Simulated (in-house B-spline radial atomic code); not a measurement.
# Rf⁴¹⁺: binding energies from hole states

How tightly is each shell of Rf⁴¹⁺ bound, and how much do the other electrons relax when one leaves?

The numbers are computed with in-house B-spline radial atomic code version 1 (Dirac-Hartree-Fock, average of configuration, Fermi nucleus, basis-set limit), except any that are marked as measured or tabulated.

## (1) The system

| Quantity | Value |
| --- | --- |
| element | rutherfordium (Z = 104) |
| charge | +41 |
| electrons | 63 |
| configuration | [Kr] 4d10 4f14 5s2 5p1 |
| Hamiltonian | Dirac-Coulomb |
| nucleus | Fermi, rms radius 5.953 fm |

Outer shells as boxes (Hund's rule):

[Kr] 4d10 4f14 5s2 5p1
```
[Kr] core
4d [↑↓][↑↓][↑↓][↑↓][↑↓]
4f [↑↓][↑↓][↑↓][↑↓][↑↓][↑↓][↑↓]
5s [↑↓]
5p [↑ ][  ][  ]
```

The boxes draw the filling by Hund's rule, which heavy ions in jj coupling don't follow; these runs average over all states of the configuration.

The configuration is taken from the isoelectronic series, and need not be the lowest at this charge.

The run's settings:

```ini
Z = 104
electrons = 63.0
configuration = [Kr] 4d10 4f14 5s2 5p1
hamiltonian = dirac
method = hf
spin_polarised = False
nucleus = fermi
rms_radius = 5.953235317554127
mass_number = 267
atomic_mass = 267.121787
speed_of_light = 137.035999084
```

From the earlier run of the reference: total energy -37819.174581 hartree. Levels, eight at most:

```csv
orbital,occupation,energy (eV),<r> (bohr)
4p3/2,4,-2980.10,0.2919
4d3/2,4,-2645.03,0.2832
4d5/2,6,-2557.35,0.2935
4f5/2,6,-2122.07,0.2716
4f7/2,8,-2096.93,0.2764
5s1/2,2,-1802.60,0.4868
5p1/2,0.333333,-1711.89,0.4920
5p3/2,0.666667,-1544.95,0.5455
```

## (2) The 3p3/2 hole

In configurations, a minus sign after the shell means j = l − 1/2 and a plus sign j = l + 1/2; the count of electrons follows.

Settings: those of step 1 with these lines changed.

```diff
@@ -1,4 +1,4 @@
 Z = 104
-electrons = 63.0
-configuration = [Kr] 4d10 4f14 5s2 5p1
+electrons = 62.0
+configuration = 1s2 2s2 2p6 3s2 3p-2 3p+3 3d10 4s2 4p6 4d10 4f14 5s2 5p1
 hamiltonian = dirac
```

From the run's result record (rounded, not every field):

```text
{
  "status": "converged",
  "iterations": 9,
  "energy [hartree]": {"total": -37543.0019038, "kinetic": 50073.8611712, "nuclear": -96958.8055414, "coulomb": 9854.59828222, "exact_exchange": -512.655815856},
  "breit [hartree]": {"gaunt": 64.7915, "retardation": -6.607807, "frequency_dependence": -1.71768},
  "qed [hartree]": {"self_energy": 59.13175, "uehling": -18.25012, "wichmann_kroll": 1.096458},
  "recoil [hartree]": 0.04130488,
  "total_with_corrections [hartree]": -37444.5164971,
  "orbitals [hartree, bohr; first row names the columns]": [
    ["name", "occ", "eps", "<r>"],
    ["1s1/2", 2.0, -5872.0292, 0.011243],
    ["2s1/2", 2.0, -1208.8165, 0.046201],
    ["2p1/2", 2.0, -1172.8281, 0.036645],
    ["2p3/2", 4.0, -907.54886, 0.048633],
    ["3s1/2", 2.0, -362.14457, 0.12081],
    ["3p1/2", 2.0, -345.96348, 0.11257],
    ["3p3/2", 3.0, -281.96506, 0.13396],
    ["3d3/2", 4.0, -256.75848, 0.11437],
    ["3d5/2", 6.0, -244.65067, 0.1203],
    ["4s1/2", 2.0, -139.18221, 0.25713],
    ["4p1/2", 2.0, -131.29123, 0.25341],
    ["4p3/2", 4.0, -112.69128, 0.28937],
    ["4d3/2", 4.0, -100.52788, 0.28036],
    ["4d5/2", 6.0, -97.212623, 0.29052],
    ["4f5/2", 6.0, -81.397063, 0.26744],
    ["4f7/2", 8.0, -80.391063, 0.27228],
    ["5s1/2", 2.0, -68.468835, 0.48187],
    ["5p1/2", 0.33333, -65.137513, 0.4864],
    ["5p3/2", 0.66667, -58.810364, 0.53911]
  ],
  "sum_r [bohr^k]": {"-1": 932.7216, "1": 12.74193, "2": 3.921625},
  "energy_minus_base [hartree]": 276.172677,
  "energy_minus_base_with_corrections [hartree]": 275.467874
}
```

Wall time 0.56 s (1 thread, shared host).

energy_minus_base is the energy less that of the reference run.

## (3) The 3d3/2 hole

Settings: those of step 2 with these lines changed.

```diff
@@ -2,3 +2,3 @@
 electrons = 62.0
-configuration = 1s2 2s2 2p6 3s2 3p-2 3p+3 3d10 4s2 4p6 4d10 4f14 5s2 5p1
+configuration = 1s2 2s2 2p6 3s2 3p6 3d-3 3d+6 4s2 4p6 4d10 4f14 5s2 5p1
 hamiltonian = dirac
```

From the record:

```text
{
  "status": "converged",
  "iterations": 9,
  "energy [hartree]": {"total": -37568.6734154, "kinetic": 50104.426385, "nuclear": -96998.3237576, "coulomb": 9838.61704414, "exact_exchange": -513.393086993},
  "breit [hartree]": {"gaunt": 64.96641, "retardation": -6.666676, "frequency_dependence": -1.806281},
  "qed [hartree]": {"self_energy": 59.2808, "uehling": -18.25166, "wichmann_kroll": 1.096707},
  "recoil [hartree]": 0.04164321,
  "total_with_corrections [hartree]": -37470.0124682,
  "orbitals [hartree, bohr; first row names the columns]": [
    ["name", "occ", "eps", "<r>"],
    ["1s1/2", 2.0, -5871.9415, 0.011244],
    ["2s1/2", 2.0, -1209.5941, 0.046202],
    ["2p1/2", 2.0, -1173.1875, 0.036644],
    ["2p3/2", 4.0, -908.53877, 0.048599],
    ["3s1/2", 2.0, -362.96873, 0.12075],
    ["3p1/2", 2.0, -345.997, 0.11252],
    ["3p3/2", 4.0, -282.29304, 0.13346],
    ["3d3/2", 3.0, -257.27994, 0.11477],
    ["3d5/2", 6.0, -245.45164, 0.12015],
    ["4s1/2", 2.0, -139.28047, 0.25696],
    ["4p1/2", 2.0, -131.33328, 0.25331],
    ["4p3/2", 4.0, -112.81644, 0.28947],
    ["4d3/2", 4.0, -100.5269, 0.27984],
    ["4d5/2", 6.0, -97.312158, 0.2902],
    ["4f5/2", 6.0, -81.330967, 0.26761],
    ["4f7/2", 8.0, -80.473551, 0.27183],
    ["5s1/2", 2.0, -68.497788, 0.48169],
    ["5p1/2", 0.33333, -65.153677, 0.48627],
    ["5p3/2", 0.66667, -58.850127, 0.53877]
  ],
  "sum_r [bohr^k]": {"-1": 933.1015, "1": 12.75209, "2": 3.921823},
  "energy_minus_base [hartree]": 250.501165,
  "energy_minus_base_with_corrections [hartree]": 249.971903
}
```

Wall time 0.55 s (1 thread, shared host).

## (4) The 3d5/2 hole

Settings: those of step 3 with these lines changed.

```diff
@@ -2,3 +2,3 @@
 electrons = 62.0
-configuration = 1s2 2s2 2p6 3s2 3p6 3d-3 3d+6 4s2 4p6 4d10 4f14 5s2 5p1
+configuration = 1s2 2s2 2p6 3s2 3p6 3d-4 3d+5 4s2 4p6 4d10 4f14 5s2 5p1
 hamiltonian = dirac
```

From the record:

```text
{
  "status": "converged",
  "iterations": 9,
  "energy [hartree]": {"total": -37580.4069726, "kinetic": 50140.4878437, "nuclear": -97053.2016459, "coulomb": 9846.09448621, "exact_exchange": -513.787656669},
  "breit [hartree]": {"gaunt": 65.14032, "retardation": -6.669519, "frequency_dependence": -1.79773},
  "qed [hartree]": {"self_energy": 59.25267, "uehling": -18.25062, "wichmann_kroll": 1.09665},
  "recoil [hartree]": 0.04160888,
  "total_with_corrections [hartree]": -37481.593594,
  "orbitals [hartree, bohr; first row names the columns]": [
    ["name", "occ", "eps", "<r>"],
    ["1s1/2", 2.0, -5871.4035, 0.011244],
    ["2s1/2", 2.0, -1209.1754, 0.046206],
    ["2p1/2", 2.0, -1172.9729, 0.036659],
    ["2p3/2", 4.0, -907.94655, 0.048597],
    ["3s1/2", 2.0, -362.83565, 0.12077],
    ["3p1/2", 2.0, -346.39217, 0.11252],
    ["3p3/2", 4.0, -281.96699, 0.13353],
    ["3d3/2", 4.0, -257.23398, 0.11427],
    ["3d5/2", 5.0, -245.24717, 0.12076],
    ["4s1/2", 2.0, -139.25518, 0.25701],
    ["4p1/2", 2.0, -131.34832, 0.2533],
    ["4p3/2", 4.0, -112.77872, 0.28955],
    ["4d3/2", 4.0, -100.59373, 0.28017],
    ["4d5/2", 6.0, -97.234197, 0.28992],
    ["4f5/2", 6.0, -81.437241, 0.2672],
    ["4f7/2", 8.0, -80.383328, 0.27225],
    ["5s1/2", 2.0, -68.4898, 0.48174],
    ["5p1/2", 0.33333, -65.154658, 0.48628],
    ["5p3/2", 0.66667, -58.837924, 0.53887]
  ],
  "sum_r [bohr^k]": {"-1": 933.6292, "1": 12.74918, "2": 3.922051},
  "energy_minus_base [hartree]": 238.767608,
  "energy_minus_base_with_corrections [hartree]": 238.390778
}
```

Run time: 0.55 s. Hardware: 1 thread, shared host.

## (5) The 4s hole

Settings: those of step 4 with these lines changed.

```diff
@@ -2,3 +2,3 @@
 electrons = 62.0
-configuration = 1s2 2s2 2p6 3s2 3p6 3d-4 3d+5 4s2 4p6 4d10 4f14 5s2 5p1
+configuration = 1s2 2s2 2p6 3s2 3p6 3d10 4s1 4p6 4d10 4f14 5s2 5p1
 hamiltonian = dirac
```

From the record:

```text
{
  "status": "converged",
  "iterations": 9,
  "energy [hartree]": {"total": -37683.6558398, "kinetic": 50162.7916122, "nuclear": -97262.3258326, "coulomb": 9933.39484672, "exact_exchange": -517.516466092},
  "breit [hartree]": {"gaunt": 65.35206, "retardation": -6.709043, "frequency_dependence": -1.807373},
  "qed [hartree]": {"self_energy": 58.9786, "uehling": -18.15645, "wichmann_kroll": 1.091414},
  "recoil [hartree]": 0.04115146,
  "total_with_corrections [hartree]": -37584.8654846,
  "orbitals [hartree, bohr; first row names the columns]": [
    ["name", "occ", "eps", "<r>"],
    ["1s1/2", 2.0, -5868.4387, 0.011244],
    ["2s1/2", 2.0, -1205.854, 0.04622],
    ["2p1/2", 2.0, -1169.6562, 0.036661],
    ["2p3/2", 4.0, -904.82315, 0.048621],
    ["3s1/2", 2.0, -360.76057, 0.12112],
    ["3p1/2", 2.0, -344.13759, 0.1128],
    ["3p3/2", 4.0, -280.34725, 0.13387],
    ["3d3/2", 4.0, -254.91063, 0.11471],
    ["3d5/2", 6.0, -243.10135, 0.12068],
    ["4s1/2", 1.0, -138.79579, 0.2586],
    ["4p1/2", 2.0, -130.45943, 0.25434],
    ["4p3/2", 4.0, -112.09652, 0.29086],
    ["4d3/2", 4.0, -100.00439, 0.28168],
    ["4d5/2", 6.0, -96.739109, 0.29182],
    ["4f5/2", 6.0, -80.915127, 0.26934],
    ["4f7/2", 8.0, -79.971963, 0.274],
    ["5s1/2", 2.0, -68.27547, 0.4824],
    ["5p1/2", 0.33333, -64.979337, 0.48749],
    ["5p3/2", 0.66667, -58.681849, 0.54011]
  ],
  "sum_r [bohr^k]": {"-1": 935.6376, "1": 12.67264, "2": 3.901182},
  "energy_minus_base [hartree]": 135.518741,
  "energy_minus_base_with_corrections [hartree]": 135.118887
}
```

Run time: 0.56 s. Hardware: 1 thread, shared host.

## (6) The 4p1/2 hole

Settings: those of step 5 with these lines changed.

```diff
@@ -2,3 +2,3 @@
 electrons = 62.0
-configuration = 1s2 2s2 2p6 3s2 3p6 3d10 4s1 4p6 4d10 4f14 5s2 5p1
+configuration = 1s2 2s2 2p6 3s2 3p6 3d10 4s2 4p-1 4p+4 4d10 4f14 5s2 5p1
 hamiltonian = dirac
```

From the record:

```text
{
  "status": "converged",
  "iterations": 9,
  "energy [hartree]": {"total": -37691.6381319, "kinetic": 50174.4674791, "nuclear": -97278.625039, "coulomb": 9930.51797019, "exact_exchange": -517.998542122},
  "breit [hartree]": {"gaunt": 65.215, "retardation": -6.700399, "frequency_dependence": -1.814394},
  "qed [hartree]": {"self_energy": 59.18838, "uehling": -18.22225, "wichmann_kroll": 1.094677},
  "recoil [hartree]": 0.04151582,
  "total_with_corrections [hartree]": -37592.8355959,
  "orbitals [hartree, bohr; first row names the columns]": [
    ["name", "occ", "eps", "<r>"],
    ["1s1/2", 2.0, -5868.7819, 0.011243],
    ["2s1/2", 2.0, -1206.0601, 0.046212],
    ["2p1/2", 2.0, -1169.6915, 0.036665],
    ["2p3/2", 4.0, -904.96023, 0.048618],
    ["3s1/2", 2.0, -360.92917, 0.121],
    ["3p1/2", 2.0, -344.06348, 0.1129],
    ["3p3/2", 4.0, -280.42393, 0.13387],
    ["3d3/2", 4.0, -254.93203, 0.11469],
    ["3d5/2", 6.0, -243.16236, 0.12067],
    ["4s1/2", 2.0, -138.42858, 0.25792],
    ["4p1/2", 1.0, -130.86407, 0.25395],
    ["4p3/2", 4.0, -112.29899, 0.29062],
    ["4d3/2", 4.0, -99.824356, 0.28185],
    ["4d5/2", 6.0, -96.817352, 0.29169],
    ["4f5/2", 6.0, -80.864129, 0.26932],
    ["4f7/2", 8.0, -80.011996, 0.27393],
    ["5s1/2", 2.0, -68.325046, 0.48277],
    ["5p1/2", 0.33333, -64.929168, 0.48822],
    ["5p3/2", 0.66667, -58.702682, 0.54002]
  ],
  "sum_r [bohr^k]": {"-1": 935.7962, "1": 12.67428, "2": 3.901187},
  "energy_minus_base [hartree]": 127.536449,
  "energy_minus_base_with_corrections [hartree]": 127.148776
}
```

Wall time 0.55 s (1 thread, shared host).

## (7) The 4p3/2 hole

Settings: those of step 6 with these lines changed.

```diff
@@ -2,3 +2,3 @@
 electrons = 62.0
-configuration = 1s2 2s2 2p6 3s2 3p6 3d10 4s2 4p-1 4p+4 4d10 4f14 5s2 5p1
+configuration = 1s2 2s2 2p6 3s2 3p6 3d10 4s2 4p-2 4p+3 4d10 4f14 5s2 5p1
 hamiltonian = dirac
```

From the record:

```text
{
  "status": "converged",
  "iterations": 9,
  "energy [hartree]": {"total": -37709.8008645, "kinetic": 50251.0870107, "nuclear": -97388.8634084, "coulomb": 9946.94599913, "exact_exchange": -518.970465895},
  "breit [hartree]": {"gaunt": 65.38762, "retardation": -6.702608, "frequency_dependence": -1.777894},
  "qed [hartree]": {"self_energy": 59.20654, "uehling": -18.24344, "wichmann_kroll": 1.096172},
  "recoil [hartree]": 0.04127132,
  "total_with_corrections [hartree]": -37610.793209,
  "orbitals [hartree, bohr; first row names the columns]": [
    ["name", "occ", "eps", "<r>"],
    ["1s1/2", 2.0, -5868.0027, 0.011244],
    ["2s1/2", 2.0, -1205.6065, 0.046216],
    ["2p1/2", 2.0, -1169.345, 0.036661],
    ["2p3/2", 4.0, -904.48157, 0.048625],
    ["3s1/2", 2.0, -360.58084, 0.12104],
    ["3p1/2", 2.0, -343.87815, 0.11281],
    ["3p3/2", 4.0, -280.04266, 0.13403],
    ["3d3/2", 4.0, -254.63686, 0.11473],
    ["3d5/2", 6.0, -242.81524, 0.12071],
    ["4s1/2", 2.0, -138.28854, 0.25792],
    ["4p1/2", 2.0, -130.52008, 0.25441],
    ["4p3/2", 3.0, -112.2064, 0.29062],
    ["4d3/2", 4.0, -99.913668, 0.28186],
    ["4d5/2", 6.0, -96.535414, 0.29204],
    ["4f5/2", 6.0, -80.77682, 0.26972],
    ["4f7/2", 8.0, -79.800658, 0.27437],
    ["5s1/2", 2.0, -68.276213, 0.48317],
    ["5p1/2", 0.33333, -64.946761, 0.48779],
    ["5p3/2", 0.66667, -58.638015, 0.54074]
  ],
  "sum_r [bohr^k]": {"-1": 936.8565, "1": 12.64865, "2": 3.886236},
  "energy_minus_base [hartree]": 109.373716,
  "energy_minus_base_with_corrections [hartree]": 109.191163
}
```

Wall time 0.65 s (1 thread, shared host).

## (8) Results

| hole | ΔSCF (eV) | with Breit, QED, recoil (eV) | −ε of the parent (eV) | −ε less ΔSCF (eV) |
| --- | --- | --- | --- | --- |
| 3p3/2 | 7515.04 | 7495.86 | 7534.44 | 19.40 |
| 3d3/2 | 6816.48 | 6802.08 | 6839.66 | 23.17 |
| 3d5/2 | 6497.20 | 6486.94 | 6518.98 | 21.78 |
| 4s | 3687.65 | 3676.77 | 3692.84 | 5.19 |
| 4p1/2 | 3470.44 | 3459.89 | 3475.97 | 5.53 |
| 4p3/2 | 2976.21 | 2971.24 | 2980.10 | 3.89 |

Relaxation of the remaining electrons brings each binding energy under −ε, by 19.4 eV for 3p3/2 and 3.89 eV for 4p3/2. The spin-orbit splitting of the 3d hole is 315.14 eV with those corrections. Two partly filled shells share a symmetry and can mix in the average, which may lower the energy, in these hole states: 3p3/2; 4p1/2; 4p3/2. Values are for the free ion, measured from the vacuum level.
